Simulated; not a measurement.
# GeH5Sb: rigid scan of one bond length

How does the energy of GeH5Sb change as one bond is stretched? Aim: a rigid scan of one bond length, for GeH5Sb, run from a script. SMILES: [GeH3][SbH2].

Computed with the Python package of the program. Level of theory: B3LYP+D4/def2-SVP.

## Step 1: The structure

Bond lengths: Ge1–Sb2 2.605 Å, Ge1–H3 1.491 Å, Ge1–H4 1.539 Å, Ge1–H5 1.548 Å, Sb2–H6 1.757 Å, Sb2–H7 1.784 Å. Angles: Ge1–Sb2–H6 92.1°, Ge1–Sb2–H7 90.6°, H6–Sb2–H7 92.6°, Sb2–Ge1–H3 111.4°, Sb2–Ge1–H4 106.0°, Sb2–Ge1–H5 109.8°, H3–Ge1–H4 108.6°, H3–Ge1–H5 113.3°, H4–Ge1–H5 107.3°.

No structure file is read: the coordinates are typed or built in the script.

## Step 2: The code

The input, geh5sb.py:

```python
"""Potential curve of GeH5Sb along one bond."""

from dataclasses import dataclass

import dft as az
import numpy as np


@dataclass(frozen=True)
class Settings:
    basis_set: str = "def2-SVP"
    functional: str = "B3LYP"
    vdw: str = "d4"


settings = Settings()

GEOMETRY = """
Ge   -0.49210   -0.64000   -0.54930
Sb    0.68670    1.55810    0.20300
H    -0.38160   -1.70080    0.49270
H    -1.97780   -0.28400   -0.73320
H     0.04910   -1.08010   -1.93120
H     0.02420    1.43580    1.82610
H     2.15270    0.64300    0.64600
"""


def main() -> None:
    geometry = az.Crystal.molecule()
    for line in GEOMETRY.strip().splitlines():
        symbol, *xyz = line.split()
        geometry = geometry.atom(symbol, [float(v) for v in xyz])

    symbols = [site.symbol for site in geometry.cartesian_sites]
    start = np.array([site.position_ang for site in geometry.cartesian_sites])
    axis = (start[4] - start[0]) / np.linalg.norm(start[4] - start[0])
    moving = [4]
    lengths, energies = [1.362, 1.424, 1.486, 1.548, 1.61, 1.672, 1.734, 1.827], []
    for length in lengths:
        xyz = start.copy()
        xyz[moving] += (length - np.linalg.norm(start[4] - start[0])) * axis
        point = az.Crystal.molecule()
        for symbol, place in zip(symbols, xyz):
            point = point.atom(symbol, place.tolist())
        job = (
            point.calculation()
            .basis(gaussian=settings.basis_set)
            .functional(settings.functional, dispersion=settings.vdw)
        )
        data = job.run(threads=1).report
        energies.append(data["free_energy_ev"])
        print(f"r = {length:6.3f} A  E = {energies[-1]:.5f} eV  <S^2> = {abs(data['mean_field']['state']['spin_squared']):.3f}")

    # quartic fit about the minimum
    fit = np.polynomial.Polynomial.fit(lengths, np.array(energies) - min(energies), 4).convert()
    roots = [r.real for r in fit.deriv().roots() if abs(r.imag) < 1e-9 and fit.deriv(2)(r.real) > 0]
    r_e = min(roots, key=lambda r: abs(r - lengths[int(np.argmin(energies))]))
    print(f"minimum of the fit at {r_e:.4f} A, force constant {fit.deriv(2)(r_e):.2f} eV/A^2")


if __name__ == "__main__":
    main()
```

## Step 3: The calls as engine input

The engine receives this input (first run):

```yaml
crystal:
  periodic: [false, false, false]
  atoms:
    - { symbol: Ge, position_ang: [-0.4921, -0.64, -0.5493] }
    - { symbol: Sb, position_ang: [0.6867, 1.5581, 0.203] }
    - { symbol: H, position_ang: [-0.3816, -1.7008, 0.4927] }
    - { symbol: H, position_ang: [-1.9778, -0.284, -0.7332] }
    - { symbol: H, position_ang: [-0.01592085853917003, -1.0272254991812848, -1.7651757494174445] }
    - { symbol: H, position_ang: [0.0242, 1.4358, 1.8261] }
    - { symbol: H, position_ang: [2.1527, 0.643, 0.646] }
basis:
  gaussian:
    orbitals: def2-SVP
hamiltonian:
  xc: b3lyp
  dispersion: d4
```

## Step 4: The run

On the command line:

```bash
> python geh5sb.py
```

The program printed:

```text
r =  1.362 A  E = -63133.27118 eV  <S^2> = 0.000
r =  1.424 A  E = -63133.48640 eV  <S^2> = 0.000
r =  1.486 A  E = -63133.59571 eV  <S^2> = 0.000
r =  1.548 A  E = -63133.62344 eV  <S^2> = 0.000
r =  1.610 A  E = -63133.58881 eV  <S^2> = 0.000
r =  1.672 A  E = -63133.50702 eV  <S^2> = 0.000
r =  1.734 A  E = -63133.39026 eV  <S^2> = 0.000
r =  1.827 A  E = -63133.17284 eV  <S^2> = 0.000
minimum of the fit at 1.5415 A, force constant 16.78 eV/A^2
```

Wall time 22 s (1 thread of Arm Neoverse V1, shared host); peak memory 0.24 GiB.

## Step 5: What changed from run to run

The engine's inputs for some of the other runs:

Run 2, against run 1:

```diff
@@ -8 +8 @@
-    - { symbol: H, position_ang: [-0.01592085853917003, -1.0272254991812848, -1.7651757494174445] }
+    - { symbol: H, position_ang: [0.005755431307064469, -1.0448525042835164, -1.820523984706638] }
```

Run 7, against run 1:

```diff
@@ -8 +8 @@
-    - { symbol: H, position_ang: [-0.01592085853917003, -1.0272254991812848, -1.7651757494174445] }
+    - { symbol: H, position_ang: [0.11413688053823723, -1.1329875297946752, -2.097265161152605] }
```

Run 8, against run 1:

```diff
@@ -8 +8 @@
-    - { symbol: H, position_ang: [-0.01592085853917003, -1.0272254991812848, -1.7651757494174445] }
+    - { symbol: H, position_ang: [0.14665131530758904, -1.1594280374480228, -2.1802875140863955] }
```

## Step 6: Run by run

The 8 runs, in the order started:

| run | distance (Å) | energy from run 4 (eV) | SCF cycles | CPU time (s) |
| --- | --- | --- | --- | --- |
| 1 | 1.36 | 0.3523 | 15 | 2.7 |
| 2 | 1.42 | 0.1370 | 15 | 2.9 |
| 3 | 1.49 | 0.0277 | 15 | 2.6 |
| 4 | 1.55 | 0.0000 | 15 | 2.8 |
| 5 | 1.61 | 0.0346 | 15 | 2.7 |
| 6 | 1.67 | 0.1164 | 15 | 2.7 |
| 7 | 1.73 | 0.2332 | 16 | 2.7 |
| 8 | 1.83 | 0.4506 | 16 | 2.7 |

## Step 7: Outcome

```
                        quantity     value
bond length at the fit's minimum  1.5415 Å
                   runs compared         8
                 range of energy  0.451 eV
      lowest point, distance (Å)      1.55
```

**Reading.** The curve has its lowest point inside the range, at 1.55. The ends stand 0.352 and 0.451 eV above it. The distance scanned is the script's pair 0, 4. Reading the output:
- The rest of the molecule is held rigid at a force-field or estimated start geometry, and the basis set is modest; single-reference methods fail as a bond breaks.
- def2 sets replace the cores of elements past krypton by effective core potentials.
- b3lyp holds the VWN-RPA fit, as in Gaussian; the form of ORCA and Turbomole is b3lyp5.
- The orbitals are restricted, so S² is zero by construction.
